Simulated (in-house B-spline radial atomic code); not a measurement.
**Cm⁹⁴⁺: starting-point dependence of G0W0 and RPA**

Aim: see how far the highest quasi-particle level and the RPA correlation energy of Cm⁹⁴⁺ depend on the orbitals that they are built on.

The numbers are computed with an in-house B-spline radial atomic code, version 1 (RPA, second order, AC-SOSEX and G0W0 (contour deformation) on a scalar-relativistic mean field, all electrons; no spin-orbit coupling, Breit or QED terms, no two-electron picture change), except any that are marked as measured or tabulated.

**1. Starting point**

```
element               : curium (Z = 96)
charge                : +94
electrons             : 2
configuration         : 1s2
next ion, run as well : 1s1
Hamiltonian           : scalar-relativistic (spin-free one-electron X2C), finite nucleus
starts                : Hartree-Fock, PBE, ωB97X, PBE0, BHandHLYP
```

The outer shells:

Cm94+
```
1s [↑↓]
```

**2. Hartree-Fock start**

Settings, as recorded:

```ini
Z = 96
electrons = 2.0
configuration = 1s2
hamiltonian = x2c
method = hf
lmax = 9
rms_radius = 5.815319278795736
spin_polarised = False
box_radius = 1.31
intervals = 58
```

Launch:

```bash
$ python run_gw.py task.json out
```

One command runs all members of the session, one after another, from task.json.

Main fields of the result record, rounded:

```text
{
  "status": "converged",
  "energies [hartree]": {
    "mean_field": -10650.93696,
    "exx_total": -10650.93696,
    "exchange": -83.39239285,
    "rpa": -0.21956772,
    "rpa_summed": -0.21932272,
    "direct_second_order": -0.22053785,
    "second_order_exchange": 0.11026879,
    "sosex": 0.10978503
  },
  "rpa_by_multipole [hartree]": [-0.109108, -0.0873708, -0.014211, -0.004541, -0.00196433, -0.000997533, -0.000561958, -0.000305358, -0.000171662, -9.06913e-05],
  "polarisability [bohr^3: independent particles, RPA]": [5.6825e-08, 5.65645e-08],
  "gap [hartree]": 3940.196,
  "levels [hartree]": [
    {"name": "1s", "occ": 1, "e": -5283.772, "sx": -83.39239, "vxc": -83.39239, "sc": 0.07195653, "z": 0.999933, "qp": -5283.701, "tail": -0.0002586088},
    {"name": "2s", "occ": 0, "e": -1343.576, "sx": -4.63302, "vxc": -4.63302, "sc": -0.02575599, "z": 0.9999938, "qp": -1343.602, "tail": -2.846222e-05}
  ],
  "ion_energies [hartree]": {
    "mean_field": -5367.314059,
    "exx_total": -5367.314059,
    "exchange": -41.99544082,
    "rpa": -0.055260071,
    "rpa_summed": -0.055198977,
    "direct_second_order": -0.055381873,
    "second_order_exchange": 0.055381799,
    "sosex": 0.055260657
  }
}
```

Wall time 1.3 s (1 thread, shared host).

In the record, exx_total is the Hartree-Fock functional on the start's orbitals, rpa_summed the RPA energy up to lmax and rpa the same with the tail beyond it, gap the smallest same-spin excitation energy of the start. For a level, e is the start's value, sx and sc the exchange and correlation self-energies, vxc the start's own term, z the quasi-particle weight, and qp = e + sx − vxc + sc + tail. Deeper levels of weight under 0.85 meet poles of the self-energy and are not shown.

The 1s level moves from -143778.77 to -143776.82 eV (weight 1.00).

The largest part of the RPA energy comes from multipole 0 (50 % of the sum).

**3. PBE start**

Settings: those of step 2 with these lines changed.

```diff
@@ -4,3 +4,3 @@
 hamiltonian = x2c
-method = hf
+method = pbe,pbe
 lmax = 9
```

Result record:

```text
{
  "status": "converged",
  "energies [hartree]": {
    "mean_field": -10653.75173,
    "exx_total": -10650.9213,
    "exchange": -83.40241282,
    "rpa": -0.2213339,
    "rpa_summed": -0.22108907,
    "direct_second_order": -0.22232308,
    "second_order_exchange": 0.11116142,
    "sosex": 0.1106681
  },
  "rpa_by_multipole [hartree]": [-0.110346, -0.0878581, -0.0142453, -0.00454684, -0.00196574, -0.000997844, -0.000561968, -0.000305241, -0.000171557, -9.06266e-05],
  "polarisability [bohr^3: independent particles, RPA]": [5.74449e-08, 5.71795e-08],
  "gap [hartree]": 3905.041,
  "levels [hartree]": [
    {"name": "1s", "occ": 1, "e": -5254.795, "sx": -83.40241, "vxc": -54.43805, "sc": 0.07572416, "z": 0.9999309, "qp": -5283.684, "tail": -0.0002584993},
    {"name": "2s", "occ": 0, "e": -1349.754, "sx": -4.703719, "vxc": -10.90987, "sc": -0.02635783, "z": 0.9999936, "qp": -1343.574, "tail": -2.881202e-05}
  ],
  "ion_energies [hartree]": {
    "mean_field": -5368.712624,
    "exx_total": -5367.306178,
    "exchange": -42.00060912,
    "rpa": -0.05570486,
    "rpa_summed": -0.05564381,
    "direct_second_order": -0.055829053,
    "second_order_exchange": 0.055828984,
    "sosex": 0.05570544
  }
}
```

Wall time 1.3 s (1 thread, shared host).

G0W0 moves 1s down by 786 eV, to -143776.37 eV.

**4. ωB97X start**

Settings: those of step 3 with these lines changed.

```diff
@@ -4,3 +4,3 @@
 hamiltonian = x2c
-method = pbe,pbe
+method = wb97x
 lmax = 9
```

Result record:

```text
{
  "status": "converged",
  "energies [hartree]": {
    "mean_field": -10657.96911,
    "exx_total": -10650.91924,
    "exchange": -83.43231381,
    "rpa": -0.22104783,
    "rpa_summed": -0.22080287,
    "direct_second_order": -0.2220331,
    "second_order_exchange": 0.11101643,
    "sosex": 0.11052508
  },
  "rpa_by_multipole [hartree]": [-0.110096, -0.0878176, -0.0142463, -0.00454806, -0.00196646, -0.000998276, -0.000562236, -0.000305401, -0.00017165, -9.06734e-05],
  "polarisability [bohr^3: independent particles, RPA]": [5.72265e-08, 5.69625e-08],
  "gap [hartree]": 3909.524,
  "levels [hartree]": [
    {"name": "1s", "occ": 1, "e": -5260.213, "sx": -83.43231, "vxc": -59.90188, "sc": 0.07475503, "z": 0.9999314, "qp": -5283.669, "tail": -0.0002586273},
    {"name": "2s", "occ": 0, "e": -1350.689, "sx": -4.655053, "vxc": -11.78421, "sc": -0.02602531, "z": 0.9999937, "qp": -1343.586, "tail": -2.849458e-05}
  ],
  "ion_energies [hartree]": {
    "mean_field": -5370.800818,
    "exx_total": -5367.305153,
    "exchange": -42.01559738,
    "rpa": -0.055632849,
    "rpa_summed": -0.055571767,
    "direct_second_order": -0.055756552,
    "second_order_exchange": 0.055756483,
    "sosex": 0.055633436
  }
}
```

It took 1.4 s on 1 thread, shared host.

G0W0 moves 1s down by 638 eV, to -143775.96 eV.

**5. PBE0 start**

Settings: those of step 4 with these lines changed.

```diff
@@ -4,3 +4,3 @@
 hamiltonian = x2c
-method = wb97x
+method = pbe0
 lmax = 9
```

Result record:

```text
{
  "status": "converged",
  "energies [hartree]": {
    "mean_field": -10653.05386,
    "exx_total": -10650.92817,
    "exchange": -83.39989724,
    "rpa": -0.22088934,
    "rpa_summed": -0.22064446,
    "direct_second_order": -0.2218737,
    "second_order_exchange": 0.11093673,
    "sosex": 0.11044582
  },
  "rpa_by_multipole [hartree]": [-0.110034, -0.0877357, -0.0142367, -0.00454538, -0.00196539, -0.000997767, -0.000561966, -0.00030527, -0.000171584, -9.06429e-05],
  "polarisability [bohr^3: independent particles, RPA]": [5.72887e-08, 5.70245e-08],
  "gap [hartree]": 3913.842,
  "levels [hartree]": [
    {"name": "1s", "occ": 1, "e": -5262.046, "sx": -83.3999, "vxc": -61.68128, "sc": 0.07476737, "z": 0.9999314, "qp": -5283.69, "tail": -0.0002585269},
    {"name": "2s", "occ": 0, "e": -1348.204, "sx": -4.685955, "vxc": -9.329697, "sc": -0.02620577, "z": 0.9999937, "qp": -1343.586, "tail": -2.872432e-05}
  ],
  "ion_energies [hartree]": {
    "mean_field": -5368.362407,
    "exx_total": -5367.309633,
    "exchange": -41.99931045,
    "rpa": -0.055592933,
    "rpa_summed": -0.055531871,
    "direct_second_order": -0.055716521,
    "second_order_exchange": 0.055716451,
    "sosex": 0.055593514
  }
}
```

Run time: 1.2 s. Hardware: 1 thread, shared host.

The 1s level moves from -143187.55 to -143776.52 eV (weight 1.00).

**6. BHandHLYP start**

Settings: those of step 5 with these lines changed.

```diff
@@ -4,3 +4,3 @@
 hamiltonian = x2c
-method = pbe0
+method = bhandhlyp
 lmax = 9
```

Result record:

```text
{
  "status": "converged",
  "energies [hartree]": {
    "mean_field": -10652.84392,
    "exx_total": -10650.93308,
    "exchange": -83.40064045,
    "rpa": -0.22044801,
    "rpa_summed": -0.22020309,
    "direct_second_order": -0.22142754,
    "second_order_exchange": 0.11071365,
    "sosex": 0.11022518
  },
  "rpa_by_multipole [hartree]": [-0.10972, -0.0876174, -0.0142288, -0.00454412, -0.00196513, -0.000997735, -0.000561988, -0.000305311, -0.000171616, -9.06613e-05],
  "polarisability [bohr^3: independent particles, RPA]": [5.71242e-08, 5.68613e-08],
  "gap [hartree]": 3913.093,
  "levels [hartree]": [
    {"name": "1s", "occ": 1, "e": -5269.499, "sx": -83.40064, "vxc": -69.13321, "sc": 0.07378067, "z": 0.999932, "qp": -5283.693, "tail": -0.0002585942},
    {"name": "2s", "occ": 0, "e": -1356.405, "sx": -4.524252, "vxc": -17.92025, "sc": -0.02524213, "z": 0.9999939, "qp": -1343.035, "tail": -2.773269e-05}
  ],
  "ion_energies [hartree]": {
    "mean_field": -5368.24527,
    "exx_total": -5367.312122,
    "exchange": -41.99965007,
    "rpa": -0.055481694,
    "rpa_summed": -0.055420621,
    "direct_second_order": -0.055604675,
    "second_order_exchange": 0.055604604,
    "sosex": 0.055482278
  }
}
```

Run time: 1.2 s. Hardware: 1 thread, shared host.

Highest level 1s: -143390.37 eV in the start, -143776.60 eV after G0W0, weight 1.00.

**7. The members side by side**

| start | level | mean field (eV) | G0W0 (eV) | weight | RPA (hartree) | RPA+SOSEX (hartree) | α, direct RPA (bohr³) | time | miss (eV) |
| --- | --- | --- | --- | --- | --- | --- | --- | --- | --- |
| Hartree-Fock | 1s | -143778.77 | -143776.82 | 1.000 | -0.21957 | -0.10978 | 5.656e-08 | 1.3 s | +466 |
| PBE | 1s | -142990.26 | -143776.37 | 1.000 | -0.22133 | -0.11067 | 5.718e-08 | 1.3 s | +465 |
| ωB97X | 1s | -143137.69 | -143775.96 | 1.000 | -0.22105 | -0.11052 | 5.696e-08 | 1.4 s | +465 |
| PBE0 | 1s | -143187.55 | -143776.52 | 1.000 | -0.22089 | -0.11044 | 5.702e-08 | 1.2 s | +466 |
| BHandHLYP | 1s | -143390.37 | -143776.60 | 1.000 | -0.22045 | -0.11022 | 5.686e-08 | 1.2 s | +466 |

The miss is the G0W0 removal energy (the level with its sign changed) less the tabulated theoretical ionisation energy, 143311 eV. Times are single runs on a shared host.

Energy to remove one electron as a difference of total energies (eV), each species on its own start:

| start | mean field | HF functional | RPA | RPA+SOSEX | second order |
| --- | --- | --- | --- | --- | --- |
| Hartree-Fock | 143774.7 | 143774.7 | 143779.2 | 143777.7 | 143777.7 |
| PBE | 143813.2 | 143774.5 | 143779.0 | 143777.5 | 143777.5 |
| ωB97X | 143871.2 | 143774.5 | 143779.0 | 143777.5 | 143777.5 |
| PBE0 | 143803.8 | 143774.6 | 143779.1 | 143777.6 | 143777.6 |
| BHandHLYP | 143801.3 | 143774.7 | 143779.1 | 143777.6 | 143777.7 |

**8. Summary of results**

| quantity | value |
| --- | --- |
| highest level, mean field (range over the runs) | -143778.77 to -142990.26 eV |
| highest level, G0W0 (range over the runs) | -143776.82 to -143775.96 eV |
| RPA correlation energy | -0.2213 to -0.2196 hartree |
| RPA+SOSEX | -0.1107 to -0.1098 hartree |
| tabulated theoretical ionisation energy (1s shell) | 143311 eV (NIST Atomic Spectra Database, ionization energies) |
| G0W0 removal energy less that value | +465 to +466 eV |

In words: The starts spread the highest level over 789 eV; after G0W0 0.86 eV remain, 0.11 % of that. Without exact exchange the level is bound too weakly, and G0W0 lowers it by 786 eV. The RPA energy is largest in size on PBE and smallest on Hartree-Fock, 0.80 % apart; over the runs it loosely follows the gap of the start, as smaller excitation energies give more correlation. All runs miss the tabulated theoretical ionisation energy, 143311 eV, by about +466 eV (+0.32 %), far more than they differ among themselves. QED terms are left out, and with more than one electron Breit and picture-change terms too; in so highly charged an ion they add to the miss. Read as a removal energy, the bare PBE level is off by -321 eV (-0.22 %) and the nearest bare level, BHandHLYP's, by +79.4 eV, nearer than G0W0, but by cancellation: self-interaction lowers its value while this Hamiltonian leaves the G0W0 value too high. As differences of total energies the mean miss over the starts is 502 eV for mean field, 468 eV for RPA, 467 eV for RPA+SOSEX.
